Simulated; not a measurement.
# F (hcp type): how the settings move a single-point run

How sensitive is a single-point run of F (hcp type) to its settings? A reference run comes first, then two runs with altered input.

Method: reference: DFT, PBE, PAW with the program's default frozen-core files, scalar-relativistic.

### Step 1. The starting structure

Symmetry: P6_3/mmc, No. 194, hexagonal system. The conventional cell has a = 1.999 Å, b = 1.999 Å, c = 2.760 Å, α = 90.00°, β = 90.00°, γ = 120.00°. F (site symmetry -6m2) has 12 F at 1.80 to 2.00 Å as nearest neighbours.

As a file:

```
F
1.0
     1.99890    0.00000    0.00000
    -0.99945    1.73110    0.00000
     0.00000    0.00000    2.75972
F
2
Direct
  0.33333 0.66667 0.25000
  0.66667 0.33333 0.75000
```

### Step 2. The reference run

The input, input.yaml:

```yaml
crystal:
  lattice:
    - [1.9989022902, 0.0, 0.0]
    - [-0.9994511451, 1.731100163, 0.0]
    - [0.0, 0.0, 2.7597171367]
  atoms:
    - { symbol: F, position: [0.3333333333, 0.6666666667, 0.25] }
    - { symbol: F, position: [0.6666666667, 0.3333333333, 0.75] }
kpoints:
  mp_grid: { grid: [18, 18, 10] }
scf:
  occupations: { method: fermi_dirac, width: 0.05 }
hamiltonian:
  xc: pbe
  pseudopotentials: { kind: paw }
output:
  forces: true
  stress: true
  eigenvalues: true
  populations: true
  write_density: true
  write_potential: true
  elf: true
  volumetric_format: npy
```

On the command line:

```bash
$ dft run input.yaml --threads 1 --pin off --max-ram 2048MiB --backend cpu --events-out ev --progress --plain --runs-dir out
```

The main lines of its log:

```text
[...]
Basis set: ecut = 420 eV, 183 PW (Γ), exchange–correlation on 30×30×40 points (8 copies of the dense FFT grid, shifted against one another)
[...]
k-points: 222 of 3240
[...]
SCF iter   1: F=—  HF=-1604.694627 eV  |F-HF|=—  |Δ(HF+E_count)|=         —  Δρ=3.15e-2  dr2=1.87e-2  ethr=1.77e-3  ⟨swp⟩=5.0  Hψ=12602  notcnv=0
preconditioner: auto → none  [metal: Δε(μ)=0.005 eV  Ē_g=31.125 eV  σ=0.050 eV  W_gap=0.03  n_scr=2 (ndim 8)  ℏωp=45.0 eV  f_vac=0.000  D(μ)=1.43/eV (n_scr^D=22)  sad-step TF]
SCF iter   2: F=—  HF=-1604.699655 eV  |F-HF|=—  |Δ(HF+E_count)|=   5.03e-3  Δρ=1.45e-2  dr2=4.38e-3  ethr=1.33e-4  ⟨swp⟩=2.0  Hψ=5004  notcnv=0
[...]
SCF iter   5: F=—  HF=-1604.702482 eV  |F-HF|=—  |Δ(HF+E_count)|=   1.04e-6  Δρ=7.42e-5  dr2=1.91e-7  ethr=2.63e-8  ⟨swp⟩=2.5  Hψ=4043  notcnv=0
SCF iter   6: F=-1604.702481 eV  HF=-1604.702481 eV  |F-HF|=2.89e-11  |Δ(HF+E_count)|=   5.37e-8  Δρ=1.97e-6  dr2=1.12e-10  ethr=7.14e-10  ⟨swp⟩=7.7  Hψ=14038  notcnv=0
[...]
SCF converged after 6 iterations
Free energy (F): -1604.702481 eV
[...]
E sigma→0 (E₀):  -1604.696466 eV
[...]
Fermi energy:    12.467384 eV
[...]
  P = ⅓ Tr σ = 280.0966 GPa (2800.966 kbar)
[...]
```

It took 1.9 s on 1 thread of AMD EPYC 7R13 (Zen 3), shared host; peak memory 0.33 GiB.

### Step 3. Changed: starting moments, lower_state_search standard, ecutwfc 51.4 Ry, spin_polarized true

The input, input.yaml:

```yaml
crystal:
  lattice:
    - [1.9989022902, 0.0, 0.0]
    - [-0.9994511451, 1.731100163, 0.0]
    - [0.0, 0.0, 2.7597171367]
  atoms:
    - { symbol: F, position: [0.3333333333, 0.6666666667, 0.25], spin: 2.0 }
    - { symbol: F, position: [0.6666666667, 0.3333333333, 0.75], spin: -0.5 }
kpoints:
  mp_grid: { grid: [18, 18, 10] }
scf:
  occupations: { method: fermi_dirac, width: 0.05 }
  lower_state_search: standard
hamiltonian:
  xc: pbe
  pseudopotentials: { kind: paw }
output:
  forces: true
  stress: true
  eigenvalues: true
  populations: true
basis:
  ecutwfc: "51.4 Ry"
magnetization:
  spin_polarized: true
```

On the command line:

```bash
$ dft run input.yaml --threads 1 --pin off --max-ram 2048MiB --backend cpu --events-out ev --progress --plain --runs-dir out
```

Output, shortened:

```text
[...]
Pseudopotentials: kind: paw
Pseudopotential: F, paw, valence charge 7, recommended cutoff 420 eV (normal)
Functional definition: PBE
[...]
Crystal: 2 atoms, lattice volume = 9.549 Å³
Basis set: ecut = 699.3326265218916 eV, 425 PW (Γ), exchange–correlation on 36×36×48 points (8 copies of the dense FFT grid, shifted against one another)
Bands: 13, of which v1, the nominal top of the filled ones, is band 7 counted from 1 (6 counted from 0)
Symmetry: 12 space group operations
Space group: P-6m2 (ITA 187), of the structure as read, at distance tolerance 2.1e-5 Å
Magnetic group: BNS 187.209 (UNI 1439), of the structure as read, at distance tolerance 2.1e-5 Å
k-points: 222 of 3240 (time reversal used)
[...]
Starting moments: Σ|m| = 2.5 μB on 2 of 2 sites
[...]
SCF iter   1: F=—  HF=-1604.108187 eV  |F-HF|=—  |Δ(HF+E_count)|=         —  Δρ=2.01e-1 (↑2.01e-1 ↓1.00e-1)  dr2=1.60e0  dr2_m=1.58e0  M=1.192 μB ∫|m|=1.194 μB  β_m=0.30  ethr=3.10e-3  ⟨swp⟩=5.3  Hψ=28611  notcnv=0
[...]
spin-set hold released at iteration 8 (site moments contracting): the magnetisation degrees of freedom join the quasi-Newton model from the next iteration; the mixer history was flushed
[...]
SCF iter  25: F=-1604.716568 eV  HF=-1604.716568 eV  |F-HF|=5.91e-12  |Δ(HF+E_count)|=   1.02e-8  Δρ=3.38e-7 (↑3.38e-7 ↓1.83e-7)  dr2=7.64e-12  dr2_m=2.08e-12  M=-0.000 μB ∫|m|=0.000 μB  ethr=4.35e-12  ⟨swp⟩=3.5  Hψ=16848  notcnv=0
[...]
WARN: the starting moments were not kept: the SCF closed with an absolute magnetisation of 3.2e-6 μB, where they sum to 2.5 μB in size (2 sites). That is at most 0.1 of that sum. Measured as dr2_m measures the in/out step, that magnetisation stands 1.4e-11 eV from none, at or under the [...]
SCF converged after 25 iterations
Magnetization: -0.0000 μB (7.0000 up, 7.0000 down)
Absolute magnetization: 0.0000 μB (∫|ρ↑−ρ↓|, with the PAW one-centre terms)
Spin contamination: 0.0000 ħ² per cell (⟨S²⟩ above its minimum at these occupations)
Per-site moments (μB) at R_I (Å): [(-1.8617362901250608e-6, 0.7420277424833175), (-1.3013710211454268e-6, 0.7420277424833175)]
Free energy (F): -1604.716568 eV
[...]
E sigma→0 (E₀):  -1604.710558 eV
Entropy (-TS):   -0.012020 eV (-6.010 meV/atom)
Fermi energy:    12.468647 eV
[...]
--- Forces (eV/Å), atoms counted from 1 ---
  atom   1  F      0.00000000     0.00000000     0.00000000
  atom   2  F      0.00000000     0.00000000     0.00000000
[...]
--- Stress (GPa, compression-positive) ---
      280.045487      -0.000000       0.000000
       -0.000000     280.045487       0.000000
        0.000000       0.000000     279.874123
  P = ⅓ Tr σ = 279.9884 GPa (2799.884 kbar)
--- Band table (eV; the first three rows and the last of 444) ---
  k-point 0 ↑: bands = ["-18.1257", "-8.4483", "1.1596", "10.8662", "10.8662", "13.1448", "13.1448", "14.7939", "36.4407", "36.5257", "48.5248", "51.3799", "51.3799"]
[...]
--- Löwdin populations: 2 sites ---
  site symbol       q [e]    m [muB]
     0      F      6.9854    -0.0000
     1      F      6.9854    -0.0000
  spilling = 0.002092 (of n_electrons = 14.000000)
```

It took 19 s on 1 thread of AMD EPYC 7R13 (Zen 3), shared host; peak memory 0.43 GiB.

Changing the spin polarisation, search for lower states and cutoff moves the energy by -7.0 meV/atom.

### Step 4. Changed: chi_scale 0.0, ecutwfc 600 eV

input.yaml: that of step 2 with these lines changed.

```diff
@@ -12,2 +12,3 @@
   occupations: { method: fermi_dirac, width: 0.05 }
+  initial_density: { chi_scale: 0.0 }
 hamiltonian:
@@ -20,5 +21,3 @@
   populations: true
-  write_density: true
-  write_potential: true
-  elf: true
-  volumetric_format: npy
+basis:
+  ecutwfc: "600 eV"
```

On the command line:

```bash
$ dft run input.yaml --threads 1 --pin off --max-ram 2048MiB --backend cpu --events-out ev --progress --plain --runs-dir out
```

Output, shortened:

```text
[...]
[... 3 set-up lines as earlier in the session ...]
[...]
Crystal: 2 atoms, lattice volume = 9.549 Å³
Basis set: ecut = 600 eV, 299 PW (Γ), exchange–correlation on 32×32×48 points (8 copies of the dense FFT grid, shifted against one another)
Bands: 11, of which v1, the nominal top of the filled ones, is band 7 counted from 1 (6 counted from 0)
Symmetry: 24 space group operations
Space group: P63/mmc (ITA 194), of the structure as read, at distance tolerance 2.1e-5 Å
k-points: 222 of 3240
[...]
SCF iter   1: F=—  HF=-1604.923953 eV  |F-HF|=—  |Δ(HF+E_count)|=         —  Δρ=1.41e-1  dr2=5.68e-1  ethr=3.10e-3  ⟨swp⟩=5.0  Hψ=12682  notcnv=0
[...]
SCF iter   6: F=-1604.714680 eV  HF=-1604.714680 eV  |F-HF|=3.55e-9  |Δ(HF+E_count)|=   1.85e-7  Δρ=6.76e-6  dr2=1.12e-9  ethr=6.23e-10  ⟨swp⟩=2.7  Hψ=9280  notcnv=0
[...]
SCF converged after 6 iterations
Free energy (F): -1604.714680 eV
[...]
E sigma→0 (E₀):  -1604.708671 eV
Entropy (-TS):   -0.012019 eV (-6.010 meV/atom)
Fermi energy:    12.469339 eV
[...]
--- Forces (eV/Å), atoms counted from 1 ---
  atom   1  F     -0.00000000     0.00000000     0.00000000
  atom   2  F     -0.00000000     0.00000000     0.00000000
[...]
--- Stress (GPa, compression-positive) ---
      280.126354       0.000000       0.000000
        0.000000     280.126354       0.000000
        0.000000       0.000000     279.954430
  P = ⅓ Tr σ = 280.0690 GPa (2800.690 kbar)
--- Band table (eV; the first three rows and the last of 222) ---
  k-point 0: bands = ["-18.1251", "-8.4476", "1.1598", "10.8670", "10.8670", "13.1456", "13.1456", "14.7943", "36.4448", "36.5309", "48.5258"]
[...]
--- Löwdin populations: 2 sites ---
  site symbol       q [e]
     0      F      6.9853
     1      F      6.9853
  spilling = 0.002095 (of n_electrons = 14.000000)
```

It took 2.5 s on 1 thread of AMD EPYC 7R13 (Zen 3), shared host; peak memory 0.33 GiB.

Changing the start and cutoff moves the energy by -6.1 meV/atom. More plane waves (600 against 420 eV) lower the energy, so the reference carries about that much basis error.

### Step 5. All runs together

| run | ending | energy change | pressure (GPa) | gap (eV) | force (eV/Å) | cycles | time |
| --- | --- | --- | --- | --- | --- | --- | --- |
| reference | converged | 0 | 280.1 | 0.00 | 0.00 | 6 | 1.9 s |
| 1: starting moments, lower_state_search standard, ecutwfc 51.4 Ry, spin_polarized true | converged | -7.0 meV/atom | 280.0 | 0.00 | 0.00 | 25 | 19 s |
| 2: chi_scale 0.0, ecutwfc 600 eV | converged | -6.1 meV/atom | 280.1 | 0.00 | 0.00 | 6 | 2.5 s |

Times don't compare one to one where runs were asked for different outputs or read a saved state (see the inputs); cycles may leave out searches for a lower state.

Residual by cycle in the longest SCF loop of each run; runs are numbered as in the table. The quantity is the density residual dr2, in eV.

```csv
cycle,reference,run 1,run 2
1,0.0187,1.6,0.568
3,1.6e-5,0.1,9.0e-4
5,1.9e-7,0.0195,8.7e-8
8,-,0.00328,-
10,-,0.536,-
12,-,8.6e-4,-
14,-,4.8e-4,-
16,-,8.3e-4,-
18,-,5.5e-5,-
21,-,7.5e-7,-
23,-,2.2e-9,-
25,-,7.6e-12,-
```

Of the converged runs whose energies compare with the reference's, «starting moments, lower_state_search standard, ecutwfc 51.4 Ry, spin_polarized true» moves the energy most (-7.0 meV/atom) and «chi_scale 0.0, ecutwfc 600 eV» least (-6.1 meV/atom). The pressure spans 280.0 to 280.1 GPa over the reference and the converged variants. Of the variants the dearest is «starting moments, lower_state_search standard, ecutwfc 51.4 Ry, spin_polarized true» (19 s), the cheapest «chi_scale 0.0, ecutwfc 600 eV» (2.5 s), on a shared host. The structure is not at rest: the sound run finds 280 GPa, so these are no properties of the relaxed crystal. 
